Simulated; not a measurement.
# C4H10Si: the cost of one run

Computed with an electronic-structure code, Gaussian basis. Level: the settings change from run to run.

**1. The molecule**

The geometry comes from an earlier relaxation with PBE0-D4 in a triple-zeta def2 set; it is a stationary point, not always the lowest conformer.

SMILES `C[Si]C(C)C`, 15 atoms, charge 0, spin multiplicity 1.

Atoms are counted from 1 here; the program's logs count them from 0.

Bond lengths: C1–Si2 1.897 Å, C1–H6 1.101 Å, C1–H7 1.094 Å, C1–H8 1.091 Å, Si2–C3 1.914 Å, C3–C4 1.536 Å, C3–C5 1.520 Å, C3–H9 1.097 Å, C4–H10 1.095 Å, C4–H11 1.094 Å, C4–H12 1.098 Å, C5–H13 1.096 Å, C5–H14 1.093 Å, C5–H15 1.094 Å. Angles: Si2–C1–H6 105.7°, Si2–C1–H7 115.3°, Si2–C1–H8 112.5°, H6–C1–H7 106.5°, H6–C1–H8 107.0°, H7–C1–H8 109.4°, C1–Si2–C3 100.2°, Si2–C3–C4 102.3°, Si2–C3–C5 119.1°, Si2–C3–H9 106.5°, C4–C3–C5 111.7°, C4–C3–H9 107.4°, C5–C3–H9 109.0°, C3–C4–H10 110.8°, C3–C4–H11 111.3°, C3–C4–H12 112.8°, H10–C4–H11 107.4°, H10–C4–H12 106.7° and more.

**2. SVWN5/aug-pcseg-2**

Options: atoms shaken by 0.08 Å, a grid of angular degree 23, a point charge of 2.00 e beside it.

in.yaml

```yaml
crystal:
  periodic: [false, false, false]
  atoms:
    - {symbol: C, position_ang: [-1.900995, -0.966857, 0.128253]}
    - {symbol: Si, position_ang: [-0.454338, -1.307905, 1.287950]}
    - {symbol: C, position_ang: [0.724518, 0.113616, 0.542478]}
    - {symbol: C, position_ang: [1.500666, -0.505350, -0.506056]}
    - {symbol: C, position_ang: [0.285779, 1.539895, 0.263881]}
    - {symbol: H, position_ang: [-2.679392, -0.221599, 0.274527]}
    - {symbol: H, position_ang: [-1.609465, -0.783740, -0.976926]}
    - {symbol: H, position_ang: [-2.577549, -1.882410, -0.039521]}
    - {symbol: H, position_ang: [1.464939, 0.309044, 1.318708]}
    - {symbol: H, position_ang: [2.215324, 0.123064, -0.735452]}
    - {symbol: H, position_ang: [1.031722, -0.818355, -1.507095]}
    - {symbol: H, position_ang: [1.903589, -1.410794, -0.337803]}
    - {symbol: H, position_ang: [0.864727, 1.990216, -0.245191]}
    - {symbol: H, position_ang: [-0.664856, 1.429713, -0.621941]}
    - {symbol: H, position_ang: [-0.404634, 2.019475, 0.840781]}
basis:
  gaussian: {orbitals: aug-pcseg-2, final_grid: {core_spheres: 8, valence_spheres: 7, degree: 23}, point_charges: [{charge: 2.00, position_ang: [4.804, 0.094, 0.309]}]}
hamiltonian: {xc: {name: SVWN5}}
output: {forces: true}
```

On the command line:

```sh
$ dft run in.yaml --threads 4 --pin off --events-out ev --progress --plain --max-ram 10444MiB
```

What time and memory should one allow on 4 threads of Arm Neoverse V1, shared host?

About 38 s, with a peak of 2.9 GiB.
